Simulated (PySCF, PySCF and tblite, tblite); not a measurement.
# C5H11FSi: a path driven as ring inversion, and NMR exchange, part 2 of 4

PySCF and tblite. Atoms count from 0. Earlier steps stand in the parts before.

## 12. Shieldings, start: PBE0/pcSseg-1

Job settings and geometry (Å):

```
{"job": {"kind": "nmr", "xc": "PBE0", "basis": "pcSseg-1", "pop": false}, "charge": 0, "multiplicity": 1}
F      0.076862     3.007506    -0.748383
Si    -0.020142     1.697783     0.204640
C     -1.472700     0.621330    -0.357011
C     -1.300146    -0.813963     0.142108
C      0.027763    -1.433701    -0.291073
C      1.243351    -0.816756     0.399409
C      1.514158     0.618848    -0.053255
H     -0.157083     2.245287     1.549491
H     -1.525461     0.612081    -1.448327
H     -2.428979     1.011345    -0.006089
H     -2.118285    -1.431526    -0.238935
H     -1.360616    -0.828843     1.233076
H      0.003633    -2.502664    -0.063734
H      0.137424    -1.329195    -1.373304
H      1.085110    -0.833489     1.480537
H      2.120294    -1.435040     0.187971
H      2.380973     1.007243     0.482971
H      1.785085     0.610071    -1.111750
```

The log of the run:

```text
coarse grid: 14960 points
cycle   1  E = -585.9340798720  dE =  6.213e-01  |g| = 6.510e-01  |ddm| = 3.686e+00
cycle   2  E = -585.8795178026  dE =  5.456e-02  |g| = 8.909e-01  |ddm| = 1.232e+00
cycle   3  E = -586.0194108878  dE = -1.399e-01  |g| = 6.949e-02  |ddm| = 7.314e-01
cycle   4  E = -586.0201212398  dE = -7.104e-04  |g| = 3.242e-02  |ddm| = 7.287e-02
cycle   5  E = -586.0203340445  dE = -2.128e-04  |g| = 6.570e-03  |ddm| = 3.205e-02
cycle   6  E = -586.0203438119  dE = -9.767e-06  |g| = 1.117e-03  |ddm| = 8.120e-03
final grid: 138664 points
cycle   7  E = -586.0678764525  dE = -4.233e-05  |g| = 9.049e-03  |ddm| = 2.757e-02
cycle   8  E = -586.0678638506  dE =  1.260e-05  |g| = 1.146e-02  |ddm| = 1.734e-02
cycle   9  E = -586.0678976806  dE = -3.383e-05  |g| = 7.018e-04  |ddm| = 1.006e-02
cycle  10  E = -586.0678977488  dE = -6.823e-08  |g| = 3.138e-04  |ddm| = 7.983e-04
cycle  11  E = -586.0678977624  dE = -1.362e-08  |g| = 4.578e-05  |ddm| = 2.285e-04
cycle  12  E = -586.0678977628  dE = -3.711e-10  |g| = 6.187e-06  |ddm| = 5.141e-05
converged SCF energy = -586.0678977628

GIAO shielding tensors (ppm)
atom      isotropic    diamagn.    paramagn.     s11        s22        s33       span
  0 F      372.836     465.762     -92.926    370.631    370.970    376.907      6.276
  1 Si     332.790     876.601    -543.811    285.897    328.516    383.958     98.061
  2 C      169.320     253.287     -83.967    159.759    163.921    184.279     24.520
  3 C      159.064     247.922     -88.858    148.009    153.083    176.099     28.090
  4 C      154.008     248.226     -94.218    148.359    155.696    157.968      9.609
  5 C      159.032     247.898     -88.866    148.004    153.057    176.036     28.032
  6 C      169.327     253.291     -83.964    159.806    163.905    184.269     24.463
  7 H       26.484      28.673      -2.190     23.207     24.796     31.448      8.242
  8 H       30.802      31.248      -0.446     27.321     28.732     36.352      9.031
  9 H       30.455      29.630       0.825     25.751     28.064     37.549     11.797
 10 H       29.598      30.159      -0.561     23.786     28.151     36.858     13.072
 11 H       30.561      31.486      -0.925     26.999     28.908     35.777      8.777
 12 H       29.965      30.531      -0.566     24.742     28.371     36.782     12.040
 13 H       30.654      32.018      -1.364     27.508     29.010     35.445      7.936
 14 H       30.557      31.477      -0.920     26.989     28.904     35.778      8.790
 15 H       29.597      30.155      -0.559     23.788     28.147     36.855     13.067
 16 H       30.454      29.627       0.827     25.748     28.065     37.548     11.800
 17 H       30.801      31.246      -0.445     27.317     28.734     36.351      9.035
```

Wall time 18 s (1 thread of Arm Neoverse V2, shared host); peak memory 0.84 GiB.

This run: HOMO -7.87 eV, LUMO 0.70 eV; dipole 2.11 D.

## 13. Shieldings, saddle of leg 1: PBE0/pcSseg-1

Job settings and geometry (Å):

```
{"job": {"kind": "nmr", "xc": "PBE0", "basis": "pcSseg-1", "pop": false}, "charge": 0, "multiplicity": 1}
F     -0.205731     2.199101    -1.659532
Si    -0.025596     1.733099    -0.116168
C     -1.430433     0.548759     0.342654
C     -1.280717    -0.793352    -0.383751
C      0.115096    -1.449932    -0.289024
C      1.135564    -0.728651     0.591168
C      1.518980     0.641954     0.027285
H     -0.007697     2.987161     0.623623
H     -2.407690     0.964956     0.095756
H     -1.433691     0.381777     1.420276
H     -1.521565    -0.633572    -1.436288
H     -2.029658    -1.484589     0.010855
H      0.002809    -2.469413     0.086794
H      0.540860    -1.525973    -1.292112
H      0.742150    -0.614914     1.602856
H      2.028941    -1.355845     0.659268
H      2.276727     1.092913     0.668354
H      1.981651     0.506522    -0.952014
```

The log of the run:

```text
coarse grid: 14960 points
cycle   1  E = -585.9245515866  dE =  6.097e-01  |g| = 6.531e-01  |ddm| = 3.712e+00
cycle   2  E = -585.8641877099  dE =  6.036e-02  |g| = 9.066e-01  |ddm| = 1.261e+00
cycle   3  E = -586.0106503086  dE = -1.465e-01  |g| = 6.948e-02  |ddm| = 7.611e-01
cycle   4  E = -586.0113561940  dE = -7.059e-04  |g| = 3.272e-02  |ddm| = 7.371e-02
cycle   5  E = -586.0115717494  dE = -2.156e-04  |g| = 6.688e-03  |ddm| = 3.108e-02
cycle   6  E = -586.0115816367  dE = -9.887e-06  |g| = 1.329e-03  |ddm| = 7.989e-03
final grid: 138664 points
cycle   7  E = -586.0605353511  dE = -5.556e-05  |g| = 9.409e-03  |ddm| = 3.528e-02
cycle   8  E = -586.0605218422  dE =  1.351e-05  |g| = 1.191e-02  |ddm| = 1.826e-02
cycle   9  E = -586.0605582509  dE = -3.641e-05  |g| = 7.161e-04  |ddm| = 1.044e-02
cycle  10  E = -586.0605583291  dE = -7.824e-08  |g| = 3.067e-04  |ddm| = 8.270e-04
cycle  11  E = -586.0605583420  dE = -1.292e-08  |g| = 6.658e-05  |ddm| = 2.499e-04
cycle  12  E = -586.0605583428  dE = -7.344e-10  |g| = 6.182e-06  |ddm| = 6.405e-05
converged SCF energy = -586.0605583428

GIAO shielding tensors (ppm)
atom      isotropic    diamagn.    paramagn.     s11        s22        s33       span
  0 F      380.409     468.134     -87.725    362.930    372.783    405.514     42.584
  1 Si     324.672     877.195    -552.523    270.928    326.528    376.560    105.632
  2 C      177.467     253.701     -76.235    168.872    177.376    186.151     17.279
  3 C      169.284     246.107     -76.823    154.744    172.206    180.901     26.157
  4 C      161.512     247.171     -85.659    153.569    161.299    169.668     16.099
  5 C      164.926     247.538     -82.613    159.765    167.034    167.978      8.213
  6 C      170.585     253.932     -83.347    161.078    168.266    182.411     21.332
  7 H       26.380      28.129      -1.749     22.793     24.413     31.934      9.140
  8 H       30.831      29.586       1.245     26.159     28.263     38.070     11.910
  9 H       31.213      31.703      -0.489     26.865     29.110     37.665     10.799
 10 H       29.823      30.739      -0.917     25.252     28.291     35.925     10.673
 11 H       29.624      30.098      -0.474     23.300     28.627     36.944     13.644
 12 H       29.885      30.463      -0.578     24.134     28.564     36.957     12.823
 13 H       30.255      31.407      -1.152     25.849     28.936     35.979     10.130
 14 H       30.480      31.989      -1.509     27.418     28.183     35.838      8.420
 15 H       29.940      30.228      -0.288     24.131     28.261     37.428     13.297
 16 H       30.616      29.877       0.739     25.662     28.168     38.018     12.356
 17 H       31.037      31.064      -0.027     27.296     28.631     37.183      9.886
```

Wall time 18 s (1 thread of Arm Neoverse V2, shared host); peak memory 0.84 GiB.

Key values: HOMO -7.91 eV, LUMO 0.91 eV; dipole 1.97 D.

## 14. Shieldings, end: PBE0/pcSseg-1

Job settings and geometry (Å):

```
{"job": {"kind": "nmr", "xc": "PBE0", "basis": "pcSseg-1", "pop": false}, "charge": 0, "multiplicity": 1}
F      0.002695     2.109944    -1.654225
Si    -0.142219     1.712010    -0.087953
C     -1.580627     0.489079     0.077067
C     -1.171035    -0.904082    -0.408860
C      0.082835    -1.428907     0.289786
C      1.354217    -0.687968    -0.122706
C      1.406593     0.743781     0.417541
H     -0.327285     2.991473     0.581972
H     -2.449942     0.825188    -0.489744
H     -1.896805     0.420550     1.119026
H     -0.990138    -0.872437    -1.485848
H     -1.994351    -1.602949    -0.235540
H     -0.046402    -1.351854     1.372550
H      0.201168    -2.487710     0.045449
H      2.223787    -1.242868     0.240766
H      1.413330    -0.664967    -1.213357
H      1.489018     0.707998     1.504885
H      2.311795     1.231530     0.053318
```

The log of the run:

```text
coarse grid: 14960 points
cycle   1  E = -585.9326916094  dE =  6.177e-01  |g| = 6.545e-01  |ddm| = 3.684e+00
cycle   2  E = -585.8708602438  dE =  6.183e-02  |g| = 9.117e-01  |ddm| = 1.290e+00
cycle   3  E = -586.0194065138  dE = -1.485e-01  |g| = 6.997e-02  |ddm| = 7.818e-01
cycle   4  E = -586.0201283279  dE = -7.218e-04  |g| = 3.265e-02  |ddm| = 7.507e-02
cycle   5  E = -586.0203428237  dE = -2.145e-04  |g| = 6.663e-03  |ddm| = 3.131e-02
cycle   6  E = -586.0203526612  dE = -9.838e-06  |g| = 1.301e-03  |ddm| = 7.979e-03
final grid: 138664 points
cycle   7  E = -586.0685029165  dE = -4.458e-05  |g| = 9.327e-03  |ddm| = 2.831e-02
cycle   8  E = -586.0684893072  dE =  1.361e-05  |g| = 1.185e-02  |ddm| = 1.811e-02
cycle   9  E = -586.0685254790  dE = -3.617e-05  |g| = 6.208e-04  |ddm| = 1.040e-02
cycle  10  E = -586.0685255348  dE = -5.580e-08  |g| = 2.736e-04  |ddm| = 7.205e-04
cycle  11  E = -586.0685255453  dE = -1.044e-08  |g| = 5.680e-05  |ddm| = 2.292e-04
cycle  12  E = -586.0685255458  dE = -5.274e-10  |g| = 6.165e-06  |ddm| = 5.241e-05
converged SCF energy = -586.0685255458

GIAO shielding tensors (ppm)
atom      isotropic    diamagn.    paramagn.     s11        s22        s33       span
  0 F      385.559     468.716     -83.157    356.395    388.822    411.460     55.065
  1 Si     332.211     877.215    -545.004    275.753    332.307    388.573    112.819
  2 C      169.177     253.449     -84.272    159.760    169.907    177.863     18.103
  3 C      159.497     247.329     -87.832    148.768    157.392    172.331     23.563
  4 C      153.798     248.169     -94.371    147.963    155.018    158.412     10.449
  5 C      159.523     247.352     -87.829    148.772    157.434    172.364     23.592
  6 C      169.153     253.453     -84.300    159.679    169.911    177.868     18.189
  7 H       26.560      27.945      -1.384     22.856     24.675     32.150      9.294
  8 H       30.506      29.584       0.922     26.119     27.805     37.594     11.475
  9 H       31.249      31.184       0.065     27.309     29.192     37.246      9.936
 10 H       30.100      31.480      -1.380     27.013     28.331     34.954      7.941
 11 H       29.609      30.261      -0.653     23.855     28.156     36.816     12.961
 12 H       30.724      32.022      -1.298     27.478     29.270     35.423      7.944
 13 H       29.877      30.579      -0.702     24.643     28.280     36.709     12.066
 14 H       29.610      30.283      -0.673     23.854     28.157     36.818     12.964
 15 H       30.102      31.497      -1.396     27.024     28.333     34.948      7.924
 16 H       31.248      31.198       0.050     27.310     29.192     37.241      9.931
 17 H       30.507      29.610       0.897     26.121     27.803     37.595     11.474
```

It took 18 s on 1 thread of Arm Neoverse V2, shared host; peak memory 0.84 GiB.

Key values: HOMO -7.85 eV, LUMO 0.95 eV; dipole 1.95 D.

## 15. Single-point energy, minimum 1: PBE0/pcSseg-1

Job settings and geometry (Å):

```
{"job": {"kind": "sp", "xc": "PBE0", "basis": "pcSseg-1", "pop": false}, "charge": 0, "multiplicity": 1}
F     -0.315106     2.649800    -1.260997
Si    -0.064789     1.751868     0.066628
C     -1.484501     0.506437     0.248132
C     -1.135973    -0.745400    -0.561758
C      0.053487    -1.530408     0.004849
C      1.205628    -0.680583     0.559339
C      1.432967     0.622677    -0.210396
H      0.059057     2.728072     1.139894
H     -2.424082     0.919975    -0.119656
H     -1.650632     0.230765     1.289422
H     -0.916923    -0.444553    -1.588899
H     -1.998898    -1.415277    -0.603423
H     -0.297941    -2.183696     0.807406
H      0.434501    -2.176658    -0.789751
H      1.003653    -0.433280     1.604104
H      2.115485    -1.286024     0.545909
H      2.360386     1.080900     0.133926
H      1.570994     0.402513    -1.270297
```

The log of the run:

```text
coarse grid: 14960 points
cycle   1  E = -585.9280907650  dE =  6.178e-01  |g| = 6.524e-01  |ddm| = 3.712e+00
cycle   2  E = -585.8689008378  dE =  5.919e-02  |g| = 9.030e-01  |ddm| = 1.257e+00
cycle   3  E = -586.0140200826  dE = -1.451e-01  |g| = 6.840e-02  |ddm| = 7.567e-01
cycle   4  E = -586.0146942388  dE = -6.742e-04  |g| = 3.281e-02  |ddm| = 7.284e-02
cycle   5  E = -586.0149114782  dE = -2.172e-04  |g| = 6.600e-03  |ddm| = 3.202e-02
cycle   6  E = -586.0149210627  dE = -9.585e-06  |g| = 1.350e-03  |ddm| = 8.248e-03
final grid: 138664 points
cycle   7  E = -586.0626586035  dE = -3.999e-05  |g| = 8.954e-03  |ddm| = 2.578e-02
cycle   8  E = -586.0626455672  dE =  1.304e-05  |g| = 1.146e-02  |ddm| = 1.738e-02
cycle   9  E = -586.0626791838  dE = -3.362e-05  |g| = 6.706e-04  |ddm| = 1.024e-02
cycle  10  E = -586.0626792478  dE = -6.397e-08  |g| = 2.906e-04  |ddm| = 7.667e-04
cycle  11  E = -586.0626792594  dE = -1.164e-08  |g| = 4.316e-05  |ddm| = 2.194e-04
cycle  12  E = -586.0626792598  dE = -3.356e-10  |g| = 4.170e-06  |ddm| = 4.610e-05
converged SCF energy = -586.0626792598
```

Run time: 8.8 s. Hardware: 1 thread of Arm Neoverse V2, shared host; peak memory 0.64 GiB.

Key values: HOMO -7.95 eV, LUMO 0.89 eV; dipole 1.99 D.

Single-point energy, saddle of leg 2: PBE0/pcSseg-1:

Job settings and geometry (Å):

```
{"job": {"kind": "sp", "xc": "PBE0", "basis": "pcSseg-1", "pop": false}, "charge": 0, "multiplicity": 1}
F     -0.259957     2.916313    -0.868646
Si    -0.097287     1.716708     0.212599
C     -1.553685     0.513126     0.048405
C     -1.071788    -0.789537    -0.595090
C      0.006129    -1.486815     0.234580
C      1.328180    -0.708930     0.423483
C      1.391541     0.653367    -0.272453
H      0.008500     2.408837     1.490053
H     -2.350897     0.943096    -0.559313
H     -1.992215     0.284358     1.020299
H     -0.694916    -0.587259    -1.599036
H     -1.915346    -1.477771    -0.699834
H     -0.419076    -1.706171     1.216802
H      0.222771    -2.447182    -0.238528
H      1.494110    -0.548472     1.490655
H      2.157203    -1.323719     0.064875
H      2.338779     1.127862    -0.013891
H      1.407957     0.512190    -1.354960
```

The log of the run:

```text
coarse grid: 14960 points
cycle   1  E = -585.9257918604  dE =  6.119e-01  |g| = 6.519e-01  |ddm| = 3.710e+00
cycle   2  E = -585.8687901871  dE =  5.700e-02  |g| = 8.980e-01  |ddm| = 1.233e+00
cycle   3  E = -586.0113468179  dE = -1.426e-01  |g| = 6.941e-02  |ddm| = 7.361e-01
cycle   4  E = -586.0120471963  dE = -7.004e-04  |g| = 3.277e-02  |ddm| = 7.268e-02
cycle   5  E = -586.0122651108  dE = -2.179e-04  |g| = 6.515e-03  |ddm| = 3.170e-02
cycle   6  E = -586.0122745329  dE = -9.422e-06  |g| = 1.299e-03  |ddm| = 8.004e-03
final grid: 138664 points
cycle   7  E = -586.0604971624  dE = -5.159e-05  |g| = 9.185e-03  |ddm| = 3.263e-02
cycle   8  E = -586.0604842264  dE =  1.294e-05  |g| = 1.163e-02  |ddm| = 1.770e-02
cycle   9  E = -586.0605189032  dE = -3.468e-05  |g| = 7.282e-04  |ddm| = 1.024e-02
cycle  10  E = -586.0605189794  dE = -7.622e-08  |g| = 3.262e-04  |ddm| = 8.409e-04
cycle  11  E = -586.0605189940  dE = -1.462e-08  |g| = 5.597e-05  |ddm| = 2.459e-04
cycle  12  E = -586.0605189946  dE = -5.413e-10  |g| = 5.472e-06  |ddm| = 5.671e-05
converged SCF energy = -586.0605189946
```

Wall time 8.7 s (1 thread of Arm Neoverse V2, shared host); peak memory 0.63 GiB.

In short: HOMO -7.93 eV, LUMO 0.69 eV; dipole 2.04 D.

(Part 2 of 4 ends here.)
